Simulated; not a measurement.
# ThCuSi (BaPtSb type): from the first guess to the electronic structure, part 3 of 3

Aim: bring ThCuSi (BaPtSb type) to zero pressure, then compute its bands, density of states and charges. The cell was built by placing the elements on the sites of a structure type; the runs don't test whether it is the stable form.

DFT LDA, scalar-relativistic, plane waves, PAW. Earlier steps stand in the parts before.

## Step 7: The same volume on a finer mesh, shape and atoms relaxed

Input file input.yaml:

```yaml
crystal:
  lattice:
    - [4.0383282629, 0.0, 0.0]
    - [-2.0191641315, 3.4972948645, 0.0]
    - [0.0, 0.0, 4.0875064855]
  atoms:
    - { symbol: Th, position: [0.0, 0.0, 0.0] }
    - { symbol: Cu, position: [0.6666666667, 0.3333333333, 0.5] }
    - { symbol: Si, position: [0.3333333333, 0.6666666667, 0.5] }
basis:
  ecutwfc: 420
  ecutrho_ratio: 4
kpoints:
  mp_grid: { grid: [10, 10, 8] }
hamiltonian:
  xc: lda
scf:
  occupations: { method: gaussian, width: 0.05 }
output:
  forces: true
  stress: true
  eigenvalues: true
relax:
  f_tol: 0.01
  max_steps: 40
  cell: { stress_tol: 0.1, fix: [volume] }
```

The log of the run, shortened:

```text
Warning: RAYON_NUM_THREADS=4 ignored (pool sized by the plan → 4); use --threads N
[...]
Pseudopotentials: kind: paw
Pseudopotential: Th, paw, valence charge 12, recommended cutoff 420 eV (normal), Th.paw
Pseudopotential: Cu, paw, valence charge 19, recommended cutoff 420 eV (normal), Cu.paw
Pseudopotential: Si, paw, valence charge 4, recommended cutoff 420 eV (normal), Si.paw
Functional definition: SPW92
[...]
Crystal: 3 atoms, lattice volume = 57.729 Å³
[...]
  F+E_penalty+E_count = -20038.68282352 eV   max|allowed force component| = 1.500e-16 eV/Å   (the final SCF, on the basis selected at the relaxed cell)
  cell:  # Å, volume = 57.7288 Å³
    - [4.041660281843704, 2.8891373652204972e-11, 0.0]
    - [-2.0208301409468725, 3.5001804775287764, 0.0]
    - [0.0, 0.0, 4.0807696328553975]
  atoms:
    - { symbol: Th, position: [2.4943485145433045e-34, -7.342551006115844e-35, 0.0] }
    - { symbol: Cu, position: [0.6666666666666666, 0.33333333333333337, 0.5] }
    - { symbol: Si, position: [0.3333333333333333, 0.6666666666666667, 0.5] }
```

Wall time 15 s (4 threads of an Arm CPU, shared host); peak memory 0.47 GiB.

The steps of the relaxation:

| step | energy from step 1 (meV/atom) | largest force component (eV/Å) | pressure (GPa) | volume (Å³/atom) |
| --- | --- | --- | --- | --- |
| 1 | 0.0 | 0.000 | -0.59 | 19.243 |
| 2 | 0.0 | 0.000 | -0.61 | 19.243 |
| 3 | 0.0 | 0.000 | -0.61 | 19.243 |

Step 1 is the start. Step 3 repeats the geometry before it on a plane-wave basis chosen anew for the final cell, which leaves the energy as it was. The run keeps the 12 symmetry operations that it found, so it can't reach a distortion that breaks them.

In short: volume 19.243 Å³/atom, pressure -0.61 GPa, metallic.

## Step 8: Stepping to 19.165 Å³/atom, shape and atoms relaxed

input.yaml, as its differences from that of step 7:

```diff
@@ -2,5 +2,5 @@
   lattice:
-    - [4.0383282629, 0.0, 0.0]
-    - [-2.0191641315, 3.4972948645, 0.0]
-    - [0.0, 0.0, 4.0875064855]
+    - [4.0361696276, 0.0, 0.0]
+    - [-2.0180848138, 3.4954254314, 0.0]
+    - [0.0, 0.0, 4.0752258479]
   atoms:
```

The log of the run, shortened:

```text
Warning: RAYON_NUM_THREADS=4 ignored (pool sized by the plan → 4); use --threads N
[...]
Pseudopotentials: kind: paw
Pseudopotential: Th, paw, valence charge 12, recommended cutoff 420 eV (normal), Th.paw
Pseudopotential: Cu, paw, valence charge 19, recommended cutoff 420 eV (normal), Cu.paw
Pseudopotential: Si, paw, valence charge 4, recommended cutoff 420 eV (normal), Si.paw
Functional definition: SPW92
[...]
Crystal: 3 atoms, lattice volume = 57.494 Å³
[...]
  F+E_penalty+E_count = -20038.68334776 eV   max|allowed force component| = 4.742e-17 eV/Å   (the final SCF, on the basis selected at the relaxed cell)
  cell:  # Å, volume = 57.4938 Å³
    - [4.036169627551054, 0.0, 0.0]
    - [-2.018084813775527, 3.4954254314423885, 0.0]
    - [0.0, 0.0, 4.0752258479]
  atoms:
    - { symbol: Th, position: [0.0, 0.0, 0.0] }
    - { symbol: Cu, position: [0.6666666666666666, 0.33333333333333326, 0.49999999999999994] }
    - { symbol: Si, position: [0.33333333333333326, 0.6666666666666665, 0.49999999999999994] }
```

It took 11 s on 4 threads of an Arm CPU, shared host; peak memory 0.46 GiB.

The steps of the relaxation:

| step | energy from step 1 (meV/atom) | largest force component (eV/Å) | pressure (GPa) | volume (Å³/atom) |
| --- | --- | --- | --- | --- |
| 1 | 0.0 | 0.000 | -0.10 | 19.165 |
| 2 | 0.0 | 0.000 | -0.10 | 19.165 |

Step 1 is the start. Step 2 repeats the geometry before it on a plane-wave basis chosen anew for the final cell, which leaves the energy as it was. The run keeps the 12 symmetry operations that it found, so it can't reach a distortion that breaks them.

This gives: volume 19.165 Å³/atom, pressure -0.10 GPa, a metal on this mesh.

## Step 9: The way to zero pressure

| step | level | mesh | relaxed | volume (Å³/atom) | pressure (GPa) |
| --- | --- | --- | --- | --- | --- |
| 2 | LDA | 6×6×4 | nothing | 21.714 | -11.91 |
| 3 | LDA | 6×6×4 | shape, atoms | 21.714 | -12.34 |
| 4 | LDA | 6×6×4 | shape, atoms | 20.628 | -7.87 |
| 5 | LDA | 6×6×4 | shape, atoms | 19.596 | -2.31 |
| 6 | LDA | 6×6×4 | shape, atoms | 19.243 | -0.07 |
| 7 | LDA | 10×10×8 | shape, atoms | 19.243 | -0.61 |
| 8 | LDA | 10×10×8 | shape, atoms | 19.165 | -0.10 |

How the cell compares, before and after:

| cell as typed | before | after | change |
| --- | --- | --- | --- |
| a (Å) | 4.118 | 4.036 | -2.0 % |
| b (Å) | 4.118 | 4.036 | -2.0 % |
| c (Å) | 4.435 | 4.075 | -8.1 % |
| volume (Å³/atom) | 21.714 | 19.165 | -11.7 % |
| shortest distance (Å) | 2.378 | 2.330 | -2.0 % |
| space group | P-6m2 | P-6m2 | same |

## Step 10: The electronic structure

input.yaml, as its differences from that of step 8:

```diff
@@ -14,2 +14,8 @@
   mp_grid: { grid: [10, 10, 8] }
+  band_path:
+    path:
+      - [[0.0, 0.0, 0.0], [0.5, 0.0, 0.0], [0.33333333, 0.33333333, 0.0], [0.0, 0.0, 0.0], [0.0, 0.0, 0.5], [0.5, 0.0, 0.5], [0.33333333, 0.33333333, 0.5], [0.0, 0.0, 0.5]]
+      - [[0.5, 0.0, 0.5], [0.5, 0.0, 0.0]]
+      - [[0.33333333, 0.33333333, 0.5], [0.33333333, 0.33333333, 0.0]]
+    npoints: 14
 hamiltonian:
@@ -22,5 +28,5 @@
   eigenvalues: true
-relax:
-  f_tol: 0.01
-  max_steps: 40
-  cell: { stress_tol: 0.1, fix: [volume] }
+  populations: true
+  hubbard: { sites: [{ species: Th, l: f }] }
+  dos: { projected: true, de: 0.02, nscf_kmesh: { grid: [15, 15, 12] } }
+  bader: false
```

The log of the run:

```text
Warning: RAYON_NUM_THREADS=4 ignored (pool sized by the plan → 4); use --threads N
Th: projections on atomic orbitals take those of the free atom [Xe 4f14 5d10] 5f0 6s2 6p6 6d2 7s2, of charge +0.00 (hamiltonian.pseudopotentials.projection_atoms); the dataset's partial waves leave at most 9.8e-5 of an orbital's norm unspanned inside its sphere
Engine: dft, aarch64-unknown-linux-gnu
Pseudopotentials: kind: paw
Pseudopotential: Th, paw, valence charge 12, recommended cutoff 420 eV (normal), Th.paw
Pseudopotential: Cu, paw, valence charge 19, recommended cutoff 420 eV (normal), Cu.paw
Pseudopotential: Si, paw, valence charge 4, recommended cutoff 420 eV (normal), Si.paw
Functional definition: SPW92
  exchange = slater_x
  correlation = pw_c
Crystal: 3 atoms, lattice volume = 57.494 Å³
Basis set: ecut = 420 eV, 1141 PW (Γ)
Bands: 22, of which v1, the nominal top of the filled ones, is band 18 counted from 1 (17 counted from 0)
Symmetry: 12 space group operations
Space group: P-6m2 (ITA 187), of the structure as read, at distance tolerance 3.9e-5 Å
k-points: 70 of 800 (time reversal used)
Non-local potential: Th, projectors of the file, l = 0: 3, l = 1: 2, l = 2: 2, l = 3: 3
Non-local potential: Cu, projectors of the file, l = 0: 3, l = 1: 2, l = 2: 3, l = 3: 1
Non-local potential: Si, projectors of the file, l = 0: 2, l = 1: 2, l = 2: 2
PAW form: soft (Blöchl's): semilocal exchange-correlation on the pseudo side does not see the compensation charge
PAW frozen core: Th, regenerated for the run's functional, and the local potential with it (the file was generated under x = pbe(κ = 0.804, μ = 0.2195149727645171), c = pbe(β = 0.06672455060314922))
PAW frozen core: Cu, regenerated for the run's functional, and the local potential with it (the file was generated under x = pbe(κ = 0.804, μ = 0.2195149727645171), c = pbe(β = 0.06672455060314922))
PAW frozen core: Si, regenerated for the run's functional, and the local potential with it (the file was generated under x = pbe(κ = 0.804, μ = 0.2195149727645171), c = pbe(β = 0.06672455060314922))
PAW one-centre angular grid: Th, 590 points (default); XC on 64 Gauss nodes
PAW one-centre angular grid: Cu, 590 points (default); XC on 64 Gauss nodes
PAW one-centre angular grid: Si, 110 points (default); XC on 64 Gauss nodes
Initial density: superposition of atomic densities (neutral atoms: chi_scale 0, normalization atom), corrected by the library's trained network
Initial wavefunctions: pseudopotential atomic-orbital guess
Functional: x = slater, c = lda
SCF iter   1: F=—  HF=-20038.689198 eV  |F-HF|=—  |Δ(HF+E_count)|=         —  Δρ=8.75e-3  dr2=2.17e-2  ethr=1.77e-3  ⟨swp⟩=5.5  Hψ=6179  notcnv=0
preconditioner: auto → Kerker (q_TF=auto, 2.512 Å⁻¹)  [metal: Δε(μ)=0.011 eV  Ē_g=8.552 eV  σ=0.050 eV  W_gap=0.13  n_scr=20 (ndim 8)  ℏωp=24.5 eV  f_vac=0.000  D(μ)=4.12/eV (n_scr^D=58)]
SCF iter   2: F=—  HF=-20038.690101 eV  |F-HF|=—  |Δ(HF+E_count)|=   9.03e-4  Δρ=8.28e-3  dr2=3.45e-2  ethr=6.20e-5  ⟨swp⟩=2.0  Hψ=3629  notcnv=0  defer=16
SCF iter   3: F=—  HF=-20038.684494 eV  |F-HF|=—  |Δ(HF+E_count)|=   5.61e-3  Δρ=3.02e-3  dr2=3.55e-3  ethr=6.20e-5  ⟨swp⟩=2.0  Hψ=2369  notcnv=0  defer=16
SCF iter   4: F=—  HF=-20038.683360 eV  |F-HF|=—  |Δ(HF+E_count)|=   1.13e-3  Δρ=4.64e-4  dr2=1.00e-4  ethr=1.01e-5  ⟨swp⟩=2.0  Hψ=2485  notcnv=0  defer=16
SCF iter   5: F=—  HF=-20038.683351 eV  |F-HF|=—  |Δ(HF+E_count)|=   8.64e-6  Δρ=3.01e-4  dr2=3.51e-5  ethr=2.87e-7  ⟨swp⟩=2.7  Hψ=2307  notcnv=0  defer=16
SCF iter   6: F=—  HF=-20038.683348 eV  |F-HF|=—  |Δ(HF+E_count)|=   3.45e-6  Δρ=3.60e-5  dr2=5.71e-7  ethr=1.00e-7  ⟨swp⟩=2.0  Hψ=1936  notcnv=0  defer=16
SCF iter   7: F=—  HF=-20038.683348 eV  |F-HF|=—  |Δ(HF+E_count)|=   1.91e-7  Δρ=4.26e-5  dr2=7.57e-7  ethr=2.86e-10  ⟨swp⟩=6.7  Hψ=6973  notcnv=0
SCF iter   8: F=-20038.683348 eV  HF=-20038.683348 eV  |F-HF|=9.66e-9  |Δ(HF+E_count)|=   1.17e-7  Δρ=7.23e-6  dr2=2.00e-8  ethr=2.86e-10  ⟨swp⟩=3.1  Hψ=5982  notcnv=0
SCF 1 converged in 8 iterations: F = -20038.683348 eV  dr2 = 2.00e-8
NSCF: frozen V_eff on 129 k-points
NSCF: frozen V_eff on 189 k-points
SCF converged after 8 iterations
Free energy (F): -20038.683348 eV
Harris-Foulkes:  -20038.683348 eV  (|F-HF|=9.66e-9)
Internal energy: -20038.678022 eV  (E = F + TS)
E sigma→0 (E₀):  -20038.680685 eV
Entropy (-TS):   -0.005326 eV (-1.775 meV/atom)
Fermi energy:    14.304838 eV
--- Per-component energies (eV) ---
  E_band       = -394.823653
  E_kinetic    = 569.493856
  E_local      = -5863.426733  (includes V_loc(G=0)·N_el)
  E_nonlocal   = 574.632145
  E_hartree    = 2581.572631
  E_xc         = -533.820964
  E_vxc        = -346.236371  (∫ρ·V_xc dr)
  E_paw        = -13762.942287  (= ΣΔE_a)
  E_vpaw       = -492.444988  (= ΣTr[D̂ρ^β])
  E_aug_tail   = 0.000239  (compensation charges beyond the density's cutoff)
  E_ewald      = -3604.961779
  E_core_change = 0.774870  (= ΣΔE_core)
  E_smearing   = -0.005326  (= −TS)
  E_closure    = -0.000000  (closes the sum)
  Σ components = -20038.683348   (vs F -20038.683348, Δ=0.00e0)
--- Forces (eV/Å), atoms counted from 1 ---
  atom   1  Th     0.00000000     0.00000000     0.00000000
  atom   2  Cu    -0.00000000    -0.00000000     0.00000000
  atom   3  Si    -0.00000000     0.00000000     0.00000000
  max |Σ_I F_I| component: 1.11e-16 eV/Å
--- Stress (GPa, compression-positive) ---
       -0.052985       0.000000       0.000000
        0.000000      -0.052985       0.000000
        0.000000       0.000000      -0.185007
  P = ⅓ Tr σ = -0.0970 GPa (-0.970 kbar)
--- Band table (eV; the first three rows and the last of 70) ---
  k-point 0: bands = ["-98.2071", "-56.0289", "-56.0289", "-55.9602", "-24.9978", "-2.7967", "-2.5524", "-2.5524", "4.6359", "10.0082", "10.0082", "10.2082", "10.7137", "10.7137", "13.6043", "13.6717", "13.6717", "14.0934", "15.2154", "16.3071", "16.3071", "16.6234"]
  k-point 1: bands = ["-98.2071", "-56.0289", "-56.0289", "-55.9602", "-24.9953", "-2.9082", "-2.5441", "-2.5441", "4.8934", "9.9783", "9.9783", "10.2371", "10.7114", "10.7114", "13.0610", "13.7667", "13.7667", "14.3330", "15.2783", "16.1809", "16.1809", "16.5917"]
  k-point 2: bands = ["-98.2071", "-56.0289", "-56.0289", "-55.9602", "-24.9892", "-3.1584", "-2.5240", "-2.5240", "5.5563", "9.9150", "9.9150", "10.2575", "10.6903", "10.6903", "12.0112", "14.0389", "14.0389", "14.9387", "15.3976", "15.8770", "15.8770", "16.4579"]
  k-point 69: bands = ["-98.2071", "-56.0290", "-56.0290", "-55.9602", "-24.9438", "-3.1688", "-3.0696", "-2.9291", "6.5134", "9.0000", "10.5462", "10.5999", "10.7189", "10.9890", "11.0094", "12.9809", "13.1053", "14.2929", "16.2103", "16.4189", "16.6328", "16.9054"]
--- Löwdin populations: 3 sites ---
  site symbol       q [e]
     0     Th     12.0883
     1     Cu     18.2980
     2     Si      4.4141
  spilling = 0.005704 (of n_electrons = 35.000000)
--- Occupation matrices: 1 shell (Löwdin-built; ε = 2.00e-2, provisional) ---
  Th0 f_5F: site group D3h (-6m2)
  Th0 f_5F -      Tr n = 0.2508  λ = 0.020 0.030 0.035 0.035 0.035 0.047 0.047  [7× z3 0.14 E''(0.29)]
  Tr n, λ and their labels are of the run-group-symmetrised matrices; stabiliser: 24 of 24 elements of G0×{1,Θ} (closed), max defect 9.0e-17 at τ = 4.2e-3
```

It took 16 s on 4 threads of an Arm CPU, shared host; peak memory 0.46 GiB.

This gives: volume 19.165 Å³/atom, pressure -0.10 GPa, a metal on this mesh.

From the band file, the three levels under and over the Fermi level at the path's corners (eV, zero at the Fermi level):

| point | filled | empty |
| --- | --- | --- |
| Γ | -0.63 -0.63 -0.21 | 0.91 |
| M | -1.08 -0.77 -0.67 | 1.36 |
| K | -3.43 -2.98 -0.44 | 0.13 1.12 1.35 |
| A | -3.67 -3.67 -3.24 | 0.33 0.33 1.09 |
| L | -3.03 -2.35 -1.93 | 0.48 |
| H | -3.30 -1.29 -1.17 | 0.08 |

Empty levels over 1.6 eV, where the set of bands solved is no longer complete, are left out.

Bands that cross the Fermi level on the path (counted from 0), with the number of crossings: 15: 3, 16: 3, 17: 8.

States per cell in windows of 1 eV (zero at the Fermi level), total and by projection:

| from | to | total | Cu 3d | Th 6d | Si 3p | Th 5f |
| --- | --- | --- | --- | --- | --- | --- |
| -7 | -6 | 0.00 | 0.00 | 0.00 | 0.00 | 0.00 |
| -6 | -5 | 0.23 | 0.04 | 0.05 | 0.08 | 0.00 |
| -5 | -4 | 2.62 | 1.38 | 0.28 | 0.58 | 0.04 |
| -4 | -3 | 8.23 | 7.02 | 0.42 | 0.36 | 0.07 |
| -3 | -2 | 1.23 | 0.45 | 0.24 | 0.29 | 0.04 |
| -2 | -1 | 2.10 | 0.33 | 0.60 | 0.82 | 0.11 |
| -1 | 0 | 2.38 | 0.23 | 1.02 | 0.72 | 0.20 |
| 0 | 1 | 1.27 | 0.06 | 0.71 | 0.15 | 0.20 |

Below -7 eV the file holds 2.0 more states, down to its end at -10 eV.

The projection uses the shells of the potentials' files: it has no valence p orbitals on Cu, so such weight is missing from the shares.

## Step 11: Results

What follows sums up all 3 parts. Changes of volume or cell count from the first structure of part 1.

| quantity | value |
| --- | --- |
| space group | P-6m2 (No. 187) |
| conventional cell | a = 4.036 Å, b = 4.036 Å, c = 4.075 Å, α = 90.00°, β = 90.00°, γ = 120.00° |
| volume | 19.165 Å³/atom |
| pressure | -0.10 GPa |
| gap | none (metal) |
| states at the Fermi level | about 1.9 (mean within 0.5 eV; 3.7 at the level itself) per eV per cell |

What this shows: Over the 7 runs shown the cell moved from 21.71 to 19.16 Å³/atom, a change of -11.7 %, where the pressure is zero within 0.10 GPa. There is no gap at this level of theory; the largest share of the states at the Fermi level is Th 6d (63 % of the projected weight). Spin–orbit coupling is left out, though the cell holds Th; in elements this heavy it can shift levels and gaps by tenths of an eV.
